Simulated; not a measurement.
# Mg4Cd: a closer look at a trial structure, part 2 of 3

The task, for Mg4Cd: compute bands, density of states and charges, tighten the relaxation, compute its phonons and repeat the electronic structure at other levels of theory.

DFT PBE, scalar-relativistic, plane waves, PAW.

## (3) A stricter relaxation, on the response runs' mesh and smearing

input.yaml reads:

```yaml
crystal:
  lattice:
    - [2.4057297542, -5.2655355182, 0.0]
    - [2.4057297542, 5.2655355182, 0.0]
    - [0.0, 0.0, 4.8560446371]
  atoms:
    - { symbol: Mg, position: [0.65063802, 0.34936198, 0.0] }
    - { symbol: Mg, position: [0.8447537736, 0.1552462264, 0.5] }
    - { symbol: Mg, position: [0.34936198, 0.65063802, 0.0] }
    - { symbol: Mg, position: [0.1552462264, 0.8447537736, 0.5] }
    - { symbol: Cd, position: [0.5, 0.5, 0.5] }
basis:
  ecutwfc: 420
kpoints:
  mp_grid: { grid: [8, 8, 8] }
hamiltonian:
  xc: pbe
scf:
  occupations: { method: fermi_dirac, width: 0.15 }
output:
  forces: true
  stress: true
  eigenvalues: true
relax:
  adjacent_minimum: "off"
  f_tol: 0.001
  max_steps: 60
  cell: { stress_tol: 0.01 }
```

Started as:

```sh
$ dft run input.yaml --threads 1 --pin off --max-ram 2048MiB --backend cpu --events-out ev --progress --plain --runs-dir out
```

The program printed:

```text
Warning: RAYON_NUM_THREADS=1 ignored (pool sized by the plan → 1); use --threads N
band count auto-derived: 37 (N_el = 60.0; filled up to band 30; 36 by the electrons, moments and atoms)
Engine: dft, aarch64-unknown-linux-gnu
Pseudopotentials: kind: paw
Pseudopotential: Mg, paw, valence charge 10, recommended cutoff 420 eV (normal), Mg.paw
Pseudopotential: Cd, paw, valence charge 20, recommended cutoff 420 eV (normal), Cd.paw
Functional definition: PBE
  parameter kappa = 0.804
  parameter beta = 0.06672455060314922
  exchange = pbe_x(kappa = kappa, mu = beta*pi^2/3)
  correlation = pbe_c(beta = beta)
Crystal: 5 atoms, lattice volume = 123.027 Å³
Basis set: ecut = 420 eV, 2369 PW (Γ), exchange–correlation on 80×80×72 points (8 copies of the dense FFT grid, shifted against one another)
Bands: 37, of which v1, the nominal top of the filled ones, is band 30 counted from 1 (29 counted from 0)
Symmetry: 8 space group operations
Space group: Cmmm (ITA 65), of the structure as read, at distance tolerance 5.0e-5 Å
k-points: 105 of 512
Non-local potential: Mg, projectors of the file, l = 0: 3, l = 1: 2, l = 2: 1
Non-local potential: Cd, projectors of the file, l = 0: 3, l = 1: 2, l = 2: 2, l = 3: 1
PAW form: soft (Blöchl's): semilocal exchange-correlation on the pseudo side does not see the compensation charge
PAW one-centre angular grid: Mg, 110 points (default); XC on 64 Gauss nodes
PAW one-centre angular grid: Cd, 590 points (default); XC on 64 Gauss nodes
Initial density: superposition of atomic densities (neutral atoms: chi_scale 0, normalization atom), corrected by the library's trained network
Initial wavefunctions: pseudopotential atomic-orbital guess
Functional: x = pbe(κ = 0.804, μ = 0.2195149727645171), c = pbe(β = 0.06672455060314922)
SCF iter   1: F=—  HF=-15949.597083 eV  |F-HF|=—  |Δ(HF+E_count)|=         —  Δρ=1.44e-3  dr2=6.52e-3  ethr=1.77e-3  ⟨swp⟩=7.6  Hψ=15633  notcnv=0
preconditioner: auto → LDOS  [metal: Δε(μ)=0.002 eV  Ē_g=8.894 eV  σ=0.150 eV  W_gap=0.00  n_scr=26 (ndim 8)  ℏωp=15.0 eV  f_vac=0.014  D(μ)=1.96/eV (n_scr^D=8)  β→1.0]
SCF iter   2: F=—  HF=-15949.595688 eV  |F-HF|=—  |Δ(HF+E_count)|=   1.40e-3  Δρ=5.53e-4  dr2=3.86e-4  ethr=1.09e-5  ⟨swp⟩=2.0  Hψ=5806  notcnv=0
SCF iter   3: F=—  HF=-15949.595776 eV  |F-HF|=—  |Δ(HF+E_count)|=   8.79e-5  Δρ=2.95e-4  dr2=9.08e-5  ethr=6.44e-7  ⟨swp⟩=2.1  Hψ=6770  notcnv=0
SCF iter   4: F=—  HF=-15949.595736 eV  |F-HF|=—  |Δ(HF+E_count)|=   3.96e-5  Δρ=1.49e-4  dr2=2.61e-5  ethr=1.51e-7  ⟨swp⟩=2.0  Hψ=7006  notcnv=0
SCF iter   5: F=—  HF=-15949.595728 eV  |F-HF|=—  |Δ(HF+E_count)|=   7.94e-6  Δρ=3.80e-5  dr2=1.82e-6  ethr=4.35e-8  ⟨swp⟩=2.0  Hψ=4676  notcnv=0
SCF iter   6: F=-15949.595728 eV  HF=-15949.595728 eV  |F-HF|=6.24e-8  |Δ(HF+E_count)|=   4.66e-7  Δρ=8.40e-6  dr2=7.66e-8  ethr=1.67e-10  ⟨swp⟩=4.0  Hψ=15690  notcnv=0
SCF 1 converged in 6 iterations: F = -15949.595728 eV  dr2 = 7.66e-8
relax step   1: F+E_penalty+E_count = -15949.59572758 eV  Δ(F+E_penalty+E_count) = +0.000e0 eV  max|allowed force component| = 1.299e-2 eV/Å  Δτ_max = 0.0000 Å  P = +0.081 GPa  Ω = 123.027 Å³  (6 SCF iters, dr2 threshold 1.00e-7 eV, accepted)
Crystal: 5 atoms, lattice volume = 123.258 Å³
Basis set: ecut = 420 eV, 2377 PW (Γ), exchange–correlation on 80×80×72 points (8 copies of the dense FFT grid, shifted against one another)
Initial density: handed on by an earlier stage of this run
Initial wavefunctions: those handed on with the density
iter 1 solved again at ethr=1.82e-7 eV; its pass at ethr=3.10e-3 eV (dr2=1.09e-4 eV) is discarded
SCF iter   1: F=—  HF=-15949.596777 eV  |F-HF|=—  |Δ(HF+E_count)|=         —  Δρ=1.81e-4  dr2=5.12e-5  ethr=1.82e-7  ⟨swp⟩=3.0  Hψ=17776  notcnv=0
preconditioner: auto → LDOS  [metal: Δε(μ)=0.014 eV  Ē_g=8.894 eV  σ=0.150 eV  W_gap=0.02  n_scr=26 (ndim 8)  ℏωp=15.0 eV  f_vac=0.015  D(μ)=2.00/eV (n_scr^D=8)  β→1.0]
SCF iter   2: F=—  HF=-15949.596752 eV  |F-HF|=—  |Δ(HF+E_count)|=   2.51e-5  Δρ=1.72e-4  dr2=2.99e-5  ethr=8.54e-8  ⟨swp⟩=2.0  Hψ=7056  notcnv=0
SCF iter   3: F=—  HF=-15949.596744 eV  |F-HF|=—  |Δ(HF+E_count)|=   7.70e-6  Δρ=5.98e-5  dr2=3.45e-6  ethr=4.98e-8  ⟨swp⟩=2.0  Hψ=7020  notcnv=0
SCF iter   4: F=-15949.596743 eV  HF=-15949.596743 eV  |F-HF|=6.57e-9  |Δ(HF+E_count)|=   9.36e-7  Δρ=8.72e-6  dr2=9.68e-8  ethr=4.09e-10  ⟨swp⟩=3.5  Hψ=15371  notcnv=0
SCF 2 converged in 4 iterations: F = -15949.596743 eV  dr2 = 9.68e-8
relax step   2: F+E_penalty+E_count = -15949.59674331 eV  Δ(F+E_penalty+E_count) = -1.016e-3 eV  max|allowed force component| = 3.265e-3 eV/Å  Δτ_max = 0.0028 Å  P = +0.016 GPa  Ω = 123.258 Å³  energy of the carried Pulay correction = -1.990e-5 eV  (4 SCF iters, dr2 threshold 2.46e-7 eV, accepted)
Crystal: 5 atoms, lattice volume = 123.352 Å³
Basis set: ecut = 420 eV, 2373 PW (Γ), exchange–correlation on 80×80×72 points (8 copies of the dense FFT grid, shifted against one another)
iter 1 solved again at ethr=2.48e-7 eV; its pass at ethr=3.10e-3 eV (dr2=1.49e-4 eV) is discarded
SCF iter   1: F=—  HF=-15949.597234 eV  |F-HF|=—  |Δ(HF+E_count)|=         —  Δρ=1.81e-4  dr2=4.39e-5  ethr=2.48e-7  ⟨swp⟩=2.9  Hψ=17667  notcnv=0
preconditioner: auto → LDOS  [metal: Δε(μ)=0.019 eV  Ē_g=8.890 eV  σ=0.150 eV  W_gap=0.03  n_scr=26 (ndim 8)  ℏωp=15.0 eV  f_vac=0.015  D(μ)=2.03/eV (n_scr^D=8)  β→1.0]
SCF iter   2: F=—  HF=-15949.597213 eV  |F-HF|=—  |Δ(HF+E_count)|=   2.01e-5  Δρ=9.18e-5  dr2=8.65e-6  ethr=7.31e-8  ⟨swp⟩=2.0  Hψ=6528  notcnv=0
SCF iter   3: F=—  HF=-15949.597213 eV  |F-HF|=—  |Δ(HF+E_count)|=   1.46e-7  Δρ=7.03e-5  dr2=4.59e-6  ethr=1.44e-8  ⟨swp⟩=2.0  Hψ=7053  notcnv=0
SCF iter   4: F=—  HF=-15949.597212 eV  |F-HF|=—  |Δ(HF+E_count)|=   1.33e-6  Δρ=2.13e-5  dr2=4.67e-7  ethr=7.66e-9  ⟨swp⟩=2.1  Hψ=5972  notcnv=0
SCF iter   5: F=-15949.597212 eV  HF=-15949.597212 eV  |F-HF|=2.72e-8  |Δ(HF+E_count)|=   1.30e-7  Δρ=5.70e-6  dr2=3.19e-8  ethr=9.72e-11  ⟨swp⟩=3.2  Hψ=14476  notcnv=0
SCF 3 converged in 5 iterations: F = -15949.597212 eV  dr2 = 3.19e-8
relax step   3: F+E_penalty+E_count = -15949.59721179 eV  Δ(F+E_penalty+E_count) = -4.685e-4 eV  max|allowed force component| = 6.218e-3 eV/Å  Δτ_max = 0.0016 Å  P = -0.008 GPa  Ω = 123.352 Å³  energy of the carried Pulay correction = -2.803e-5 eV  (5 SCF iters, dr2 threshold 5.83e-8 eV, accepted)
Crystal: 5 atoms, lattice volume = 123.226 Å³
iter 1 solved again at ethr=1.41e-7 eV; its pass at ethr=3.10e-3 eV (dr2=8.45e-5 eV) is discarded
SCF iter   1: F=—  HF=-15949.597220 eV  |F-HF|=—  |Δ(HF+E_count)|=         —  Δρ=1.37e-4  dr2=7.80e-5  ethr=1.41e-7  ⟨swp⟩=3.0  Hψ=17662  notcnv=0
preconditioner: auto → LDOS  [metal: Δε(μ)=0.010 eV  Ē_g=8.888 eV  σ=0.150 eV  W_gap=0.02  n_scr=26 (ndim 8)  ℏωp=15.0 eV  f_vac=0.015  D(μ)=2.04/eV (n_scr^D=8)  β→1.0]
SCF iter   2: F=—  HF=-15949.597198 eV  |F-HF|=—  |Δ(HF+E_count)|=   2.11e-5  Δρ=5.49e-5  dr2=5.75e-6  ethr=1.30e-7  ⟨swp⟩=2.0  Hψ=5607  notcnv=0
SCF iter   3: F=—  HF=-15949.597181 eV  |F-HF|=—  |Δ(HF+E_count)|=   1.71e-5  Δρ=1.43e-5  dr2=3.39e-7  ethr=9.59e-9  ⟨swp⟩=2.0  Hψ=5585  notcnv=0
SCF iter   4: F=—  HF=-15949.597181 eV  |F-HF|=—  |Δ(HF+E_count)|=   2.88e-8  Δρ=1.45e-5  dr2=1.87e-7  ethr=5.65e-10  ⟨swp⟩=2.0  Hψ=7054  notcnv=0
SCF iter   5: F=-15949.597181 eV  HF=-15949.597181 eV  |F-HF|=1.02e-9  |Δ(HF+E_count)|=   6.43e-8  Δρ=1.08e-6  dr2=9.03e-10  ethr=4.03e-12  ⟨swp⟩=4.0  Hψ=17668  notcnv=0
SCF 4 converged in 5 iterations: F = -15949.597181 eV  dr2 = 9.03e-10
relax step   4: F+E_penalty+E_count = -15949.59718134 eV  Δ(F+E_penalty+E_count) = +3.045e-5 eV  max|allowed force component| = 1.449e-2 eV/Å  Δτ_max = 0.0050 Å  P = +0.027 GPa  Ω = 123.226 Å³  energy of the carried Pulay correction = -1.711e-5 eV  (5 SCF iters, dr2 threshold 2.42e-9 eV, rejected (line search))
Crystal: 5 atoms, lattice volume = 123.320 Å³
iter 1 solved again at ethr=7.56e-8 eV; its pass at ethr=3.10e-3 eV (dr2=4.54e-5 eV) is discarded
SCF iter   1: F=—  HF=-15949.597258 eV  |F-HF|=—  |Δ(HF+E_count)|=         —  Δρ=9.72e-5  dr2=4.34e-5  ethr=7.56e-8  ⟨swp⟩=4.0  Hψ=18516  notcnv=0
preconditioner: auto → LDOS  [metal: Δε(μ)=0.002 eV  Ē_g=8.892 eV  σ=0.150 eV  W_gap=0.00  n_scr=26 (ndim 8)  ℏωp=15.0 eV  f_vac=0.015  D(μ)=2.03/eV (n_scr^D=8)  β→1.0]
SCF iter   2: F=—  HF=-15949.597241 eV  |F-HF|=—  |Δ(HF+E_count)|=   1.76e-5  Δρ=4.20e-5  dr2=3.46e-6  ethr=7.24e-8  ⟨swp⟩=2.0  Hψ=5397  notcnv=0
SCF iter   3: F=—  HF=-15949.597233 eV  |F-HF|=—  |Δ(HF+E_count)|=   7.72e-6  Δρ=1.26e-5  dr2=2.45e-7  ethr=5.77e-9  ⟨swp⟩=2.0  Hψ=5642  notcnv=0
SCF iter   4: F=—  HF=-15949.597233 eV  |F-HF|=—  |Δ(HF+E_count)|=   1.50e-9  Δρ=1.17e-5  dr2=1.24e-7  ethr=4.09e-10  ⟨swp⟩=2.0  Hψ=7053  notcnv=0
SCF iter   5: F=—  HF=-15949.597233 eV  |F-HF|=—  |Δ(HF+E_count)|=   4.21e-8  Δρ=1.05e-6  dr2=9.50e-10  ethr=2.07e-10  ⟨swp⟩=2.0  Hψ=6540  notcnv=0
SCF iter   6: F=—  HF=-15949.597233 eV  |F-HF|=—  |Δ(HF+E_count)|=  5.57e-10  Δρ=1.42e-7  dr2=1.89e-11  ethr=1.58e-12  ⟨swp⟩=2.1  Hψ=6398  notcnv=0
SCF iter   7: F=-15949.597233 eV  HF=-15949.597233 eV  |F-HF|=3.64e-12  |Δ(HF+E_count)|=  1.46e-11  Δρ=3.28e-8  dr2=8.41e-13  ethr=1.00e-12  ⟨swp⟩=5.0  Hψ=14995  notcnv=0
SCF 5 converged in 7 iterations: F = -15949.597233 eV  dr2 = 8.41e-13
relax step   5: F+E_penalty+E_count = -15949.59723281 eV  Δ(F+E_penalty+E_count) = -2.102e-5 eV  max|allowed force component| = 4.713e-4 eV/Å  Δτ_max = 0.0015 Å  P = +0.001 GPa  Ω = 123.320 Å³  energy of the carried Pulay correction = -2.527e-5 eV  (7 SCF iters, accepted)
Initial wavefunctions: pseudopotential atomic-orbital guess (no wavefunctions were taken with the density)
iter 1 solved again at ethr=3.93e-8 eV; its pass at ethr=3.10e-3 eV (dr2=2.36e-5 eV) is discarded
SCF iter   1: F=—  HF=-15949.597259 eV  |F-HF|=—  |Δ(HF+E_count)|=         —  Δρ=2.42e-5  dr2=3.37e-8  ethr=3.93e-8  ⟨swp⟩=3.8  Hψ=25142  notcnv=0
preconditioner: auto → LDOS  [metal: Δε(μ)=0.018 eV  Ē_g=8.889 eV  σ=0.150 eV  W_gap=0.03  n_scr=26 (ndim 8)  ℏωp=15.0 eV  f_vac=0.015  D(μ)=2.03/eV (n_scr^D=8)  β→1.0]
SCF iter   2: F=—  HF=-15949.597252 eV  |F-HF|=—  |Δ(HF+E_count)|=   7.11e-6  Δρ=1.86e-6  dr2=2.61e-9  ethr=5.61e-11  ⟨swp⟩=2.1  Hψ=7185  notcnv=0
SCF iter   3: F=—  HF=-15949.597252 eV  |F-HF|=—  |Δ(HF+E_count)|=  4.18e-11  Δρ=1.55e-6  dr2=2.18e-9  ethr=4.35e-12  ⟨swp⟩=2.0  Hψ=7051  notcnv=0
SCF iter   4: F=—  HF=-15949.597252 eV  |F-HF|=—  |Δ(HF+E_count)|=  5.38e-10  Δρ=3.91e-7  dr2=1.33e-10  ethr=3.64e-12  ⟨swp⟩=2.0  Hψ=6000  notcnv=0
SCF iter   5: F=—  HF=-15949.597252 eV  |F-HF|=—  |Δ(HF+E_count)|=  4.37e-11  Δρ=8.91e-8  dr2=7.31e-12  ethr=1.00e-12  ⟨swp⟩=2.0  Hψ=4227  notcnv=0
SCF iter   6: F=-15949.597252 eV  HF=-15949.597252 eV  |F-HF|=1.82e-12  |Δ(HF+E_count)|=  3.64e-12  Δρ=1.16e-8  dr2=1.05e-13  ethr=1.00e-12  ⟨swp⟩=5.8  Hψ=16158  notcnv=0
SCF 6 converged in 6 iterations: F = -15949.597252 eV  dr2 = 1.05e-13
relax step   6: F+E_penalty+E_count = -15949.59725173 eV  Δ(F+E_penalty+E_count) = -1.892e-5 eV  max|allowed force component| = 4.728e-4 eV/Å  Δτ_max = 0.0000 Å  P = +0.001 GPa  Ω = 123.320 Å³  stress off target by 2.76e-3 GPa  SCF on the basis re-selected at this cell (its energy is not comparable with the rows above)  (6 SCF iters)
basis re-selected at this cell: Δ(F+E_penalty+E_count) = -1.892e-5 eV, ΔP = -0.000 GPa vs the last step (what re-selecting the basis moved, of the pressure what is left beyond the Pulay correction that the steps carried, after the strain that the cell walked since its last selection, with what the two solves' SCF thresholds leave and, on support functions, any second-order correction that the steps lacked; it is no measure of the basis error at this ecutwfc). This SCF's stress stands 2.76e-3 GPa from its target on what of the cell is left free (relax.cell.stress_tol is 1.00e-2 GPa) and its largest allowed force component is 4.73e-4 eV/Å (relax.f_tol is 1.00e-3 eV/Å): within both
SCF converged after 6 iterations
Free energy (F): -15949.597252 eV
Harris-Foulkes:  -15949.597252 eV  (|F-HF|=1.82e-12)
Internal energy: -15949.446235 eV  (E = F + TS)
E sigma→0 (E₀):  -15949.521743 eV
Entropy (-TS):   -0.151017 eV (-30.203 meV/atom)
Fermi energy:    6.424678 eV
--- Per-component energies (eV) ---
  E_band       = -1958.877250
  E_kinetic    = 803.518277
  E_local      = -10664.050301  (includes V_loc(G=0)·N_el)
  E_nonlocal   = 413.163469
  E_hartree    = 4253.297006
  E_xc         = -290.903683
  E_vxc        = -368.990666  (∫ρ·V_xc dr)
  E_paw        = -5250.625300  (= ΣΔE_a)
  E_vpaw       = -649.112049  (= ΣTr[D̂ρ^β])
  E_aug_tail   = -0.000001  (compensation charges beyond the density's cutoff)
  E_ewald      = -5213.845702
  E_smearing   = -0.151017  (= −TS)
  E_closure    = -0.000000  (closes the sum)
  Σ components = -15949.597252   (vs F -15949.597252, Δ=0.00e0)
--- Forces (eV/Å), atoms counted from 1 ---
  atom   1  Mg     0.00000000    -0.00012464     0.00000000
  atom   2  Mg     0.00000000     0.00047278     0.00000000
  atom   3  Mg     0.00000000     0.00012464     0.00000000
  atom   4  Mg     0.00000000    -0.00047278     0.00000000
  atom   5  Cd    -0.00000000     0.00000000     0.00000000
  max |Σ_I F_I| component: 5.42e-20 eV/Å
--- Stress (GPa, compression-positive) ---
       -0.002360       0.000000      -0.000000
        0.000000       0.002765      -0.000000
       -0.000000      -0.000000       0.001266
  P = ⅓ Tr σ = 0.0006 GPa (0.006 kbar)
--- Band table (eV; the first three rows and the last of 105) ---
  k-point 0: bands = ["-96.6033", "-69.7446", "-69.7431", "-69.5926", "-69.5912", "-57.6384", "-57.6356", "-57.6329", "-36.5071", "-36.5062", "-36.5036", "-36.4942", "-36.4941", "-36.4837", "-36.3601", "-36.3524", "-36.3481", "-36.3400", "-36.3383", "-36.3342", "-2.5900", "-2.5214", "-2.5094", "-2.4560", "-2.3971", "-0.6019", "4.5198", "4.8830", "5.6368", "7.0029", "7.0031", "7.1161", "7.8795", "8.5220", "10.3584", "11.3916", "11.8022"]
  k-point 1: bands = ["-96.6033", "-69.7446", "-69.7431", "-69.5926", "-69.5912", "-57.6385", "-57.6356", "-57.6329", "-36.5071", "-36.5062", "-36.5036", "-36.4942", "-36.4941", "-36.4837", "-36.3602", "-36.3524", "-36.3481", "-36.3400", "-36.3382", "-36.3342", "-2.5833", "-2.5211", "-2.5134", "-2.4535", "-2.3996", "-0.5058", "4.2870", "4.9793", "5.0453", "7.0868", "7.2039", "7.9618", "8.0910", "8.5127", "9.5463", "10.4498", "11.4877"]
  k-point 2: bands = ["-96.6033", "-69.7446", "-69.7431", "-69.5926", "-69.5912", "-57.6385", "-57.6356", "-57.6329", "-36.5071", "-36.5061", "-36.5036", "-36.4942", "-36.4940", "-36.4837", "-36.3602", "-36.3524", "-36.3481", "-36.3402", "-36.3382", "-36.3342", "-2.5682", "-2.5229", "-2.5203", "-2.4469", "-2.4054", "-0.2226", "3.2705", "5.1152", "5.2514", "7.3195", "7.4678", "7.9774", "8.1539", "9.1139", "9.3924", "9.8394", "10.3216"]
  k-point 104: bands = ["-96.6033", "-69.7443", "-69.7434", "-69.5921", "-69.5916", "-57.6384", "-57.6356", "-57.6329", "-36.5055", "-36.5042", "-36.5014", "-36.5000", "-36.4944", "-36.4832", "-36.3609", "-36.3518", "-36.3418", "-36.3404", "-36.3396", "-36.3389", "-2.5550", "-2.5507", "-2.5100", "-2.4150", "-2.4145", "1.5220", "2.2526", "2.9962", "3.3163", "6.6787", "8.0517", "8.2814", "8.6087", "11.4854", "11.6516", "12.5878", "12.7272"]
--- Relaxed structure (5 steps of the walk, 4 accepted, 1 SCFs on fresh bases) ---
  F+E_penalty+E_count = -15949.59725173 eV   max|allowed force component| = 4.728e-4 eV/Å   (the final SCF, on the basis selected at the relaxed cell)
  cell:  # Å, volume = 123.3205 Å³
    - [2.399810362062589, -5.321729460318078, -1.4367819619621913e-18]
    - [2.399810362062589, 5.321729460318078, 1.4367819619621944e-18]
    - [3.0086785359330572e-33, 1.3250461072672827e-18, 4.828090701721964]
  atoms:
    - { symbol: Mg, position: [0.6509731911929414, 0.3490268088070586, -4.034937308382107e-20] }
    - { symbol: Mg, position: [0.8451778188390424, 0.15482218116095764, 0.49999999999999994] }
    - { symbol: Mg, position: [0.3490268088070586, 0.6509731911929414, 4.0349373083821e-20] }
    - { symbol: Mg, position: [0.15482218116095764, 0.8451778188390424, 0.49999999999999994] }
    - { symbol: Cd, position: [0.5, 0.5, 0.49999999999999994] }
```

It took 2.3 min on 1 thread of Arm Neoverse V1, shared host; peak memory 0.6 GiB.

The steps of the relaxation:

| step | energy from step 1 (eV/cell) | largest force component (eV/Å) | pressure (GPa) | volume (Å³) |
| --- | --- | --- | --- | --- |
| 1 | 0.0000 | 0.0130 | 0.08 | 123.03 |
| 2 | -0.0010 | 0.0033 | 0.02 | 123.26 |
| 3 | -0.0015 | 0.0062 | -0.01 | 123.35 |
| 4 | -0.0015 | 0.0145 | 0.03 | 123.23 |
| 5 | -0.0015 | 0.0005 | 0.00 | 123.32 |
| 6 | -0.0015 | 0.0005 | 0.00 | 123.32 |

Step 1 is the start. Step 6 repeats the geometry before it on a plane-wave basis chosen anew for that cell, so its energy need not be comparable with the rows above. Step 4 was tried and not accepted.

Lengths and angles in the start's conventional setting:

|  | before | after | change |
| --- | --- | --- | --- |
| a (Å) | 4.811 | 4.800 | -0.2 % |
| b (Å) | 10.531 | 10.643 | +1.1 % |
| c (Å) | 4.856 | 4.828 | -0.6 % |
| volume (Å³/atom) | 24.61 | 24.66 | +0.2 % |
| shortest distance (Å) | 2.900 | 2.900 | 0.0 % |
| space group (0.01 Å) | Cmmm | Cmmm | same |

Forces and stress were held to the start's 8 operations: a distortion of lower symmetry was not tested.

## (4) Zone-centre modes

input.yaml reads:

```yaml
crystal:
  lattice:
    - [2.3998103621, -5.3217294603, 0.0]
    - [2.3998103621, 5.3217294603, 0.0]
    - [0.0, 0.0, 4.8280907017]
  atoms:
    - { symbol: Mg, position: [0.6509731912, 0.3490268088, 0.0] }
    - { symbol: Mg, position: [0.8451778188, 0.1548221812, 0.5] }
    - { symbol: Mg, position: [0.3490268088, 0.6509731912, 0.0] }
    - { symbol: Mg, position: [0.1548221812, 0.8451778188, 0.5] }
    - { symbol: Cd, position: [0.5, 0.5, 0.5] }
basis:
  ecutwfc: 420
kpoints:
  mp_grid: { grid: [8, 8, 8] }
hamiltonian:
  xc: pbe
scf:
  occupations: { method: fermi_dirac, width: 0.15 }
output:
  eigenvalues: true
phonons:
  method: dfpt
  eigenvectors: true
```

Started as:

```sh
$ dft run input.yaml --threads 1 --pin off --max-ram 2048MiB --backend cpu --events-out ev --progress --plain --runs-dir out
```

The program printed:

```text
Warning: RAYON_NUM_THREADS=1 ignored (pool sized by the plan → 1); use --threads N
band count auto-derived: 37 (N_el = 60.0; filled up to band 30; 36 by the electrons, moments and atoms)
zone centre: on kpoints.mp_grid the ground state, and the responses unless they are solved on pairs of k-points, stand on 105 of the mesh's 512 k-points, reduced under 4 symmetry operations, with k and −k counted as one. Each operation leaves every solved displacement unchanged or reverses it
[... 9 set-up lines as earlier in the session ...]
Crystal: 5 atoms, lattice volume = 123.320 Å³
Basis set: ecut = 420 eV, 2373 PW (Γ), exchange–correlation on 80×80×72 points (8 copies of the dense FFT grid, shifted against one another)
Bands: 37, of which v1, the nominal top of the filled ones, is band 30 counted from 1 (29 counted from 0)
[... 1 set-up line as earlier in the session ...]
k-points: 105 of 512 (irreducible under 4 space group operations, time reversal used)
[... 8 set-up lines as earlier in the session ...]
SCF iter   1: F=—  HF=-15949.598571 eV  |F-HF|=—  |Δ(HF+E_count)|=         —  Δρ=1.43e-3  dr2=6.50e-3  ethr=1.77e-3  ⟨swp⟩=7.6  Hψ=15669  notcnv=0
preconditioner: auto → LDOS  [metal: Δε(μ)=0.010 eV  Ē_g=8.882 eV  σ=0.150 eV  W_gap=0.02  n_scr=26 (ndim 8)  ℏωp=15.0 eV  f_vac=0.014  D(μ)=2.02/eV (n_scr^D=8)  β→1.0]
SCF iter   2: F=—  HF=-15949.597182 eV  |F-HF|=—  |Δ(HF+E_count)|=   1.39e-3  Δρ=5.35e-4  dr2=3.59e-4  ethr=1.08e-5  ⟨swp⟩=2.0  Hψ=5776  notcnv=0
SCF iter   3: F=—  HF=-15949.597275 eV  |F-HF|=—  |Δ(HF+E_count)|=   9.36e-5  Δρ=2.81e-4  dr2=8.34e-5  ethr=5.98e-7  ⟨swp⟩=2.0  Hψ=6552  notcnv=0
SCF iter   4: F=—  HF=-15949.597260 eV  |F-HF|=—  |Δ(HF+E_count)|=   1.49e-5  Δρ=1.50e-4  dr2=2.71e-5  ethr=1.39e-7  ⟨swp⟩=2.0  Hψ=7009  notcnv=0
SCF iter   5: F=—  HF=-15949.597245 eV  |F-HF|=—  |Δ(HF+E_count)|=   1.55e-5  Δρ=3.91e-5  dr2=1.96e-6  ethr=4.52e-8  ⟨swp⟩=2.0  Hψ=4686  notcnv=0
SCF iter   6: F=—  HF=-15949.597252 eV  |F-HF|=—  |Δ(HF+E_count)|=   7.00e-6  Δρ=8.63e-6  dr2=8.31e-8  ethr=3.27e-9  ⟨swp⟩=2.0  Hψ=4902  notcnv=0
SCF iter   7: F=—  HF=-15949.597252 eV  |F-HF|=—  |Δ(HF+E_count)|=   2.03e-8  Δρ=1.10e-6  dr2=1.18e-9  ethr=1.38e-10  ⟨swp⟩=2.3  Hψ=6686  notcnv=0
SCF iter   8: F=—  HF=-15949.597252 eV  |F-HF|=—  |Δ(HF+E_count)|=  9.82e-11  Δρ=1.50e-7  dr2=2.74e-11  ethr=1.97e-12  ⟨swp⟩=2.0  Hψ=6898  notcnv=0
SCF iter   9: F=-15949.597252 eV  HF=-15949.597252 eV  |F-HF|=0.00e0  |Δ(HF+E_count)|=  1.46e-11  Δρ=2.07e-8  dr2=7.05e-13  ethr=1.00e-12  ⟨swp⟩=5.4  Hψ=15384  notcnv=0
SCF 1 converged in 9 iterations: F = -15949.597252 eV  dr2 = 7.05e-13
DFPT response loops at Γ: preconditioner auto → Kerker (q_TF=auto, 2.420 Å⁻¹) (partly filled bands, converged f_vac=0.015); β = 1.00, the filter's whole step (`scf.mixing.beta` (0.50) is not read by the response loops under this deck's `scf.mixing.preconditioner`; to damp them name `kerker` or `kerker_dos`, under which they read `scf.mixing.beta`, and type it under 1.00, their step now; both keys bind the ground state too); Broyden in place of MSR1
```

Run time: 6.2 min. Hardware: 1 thread of Arm Neoverse V1, shared host.

It was stopped at the time limit.

(Part 2 of 3 ends here.)
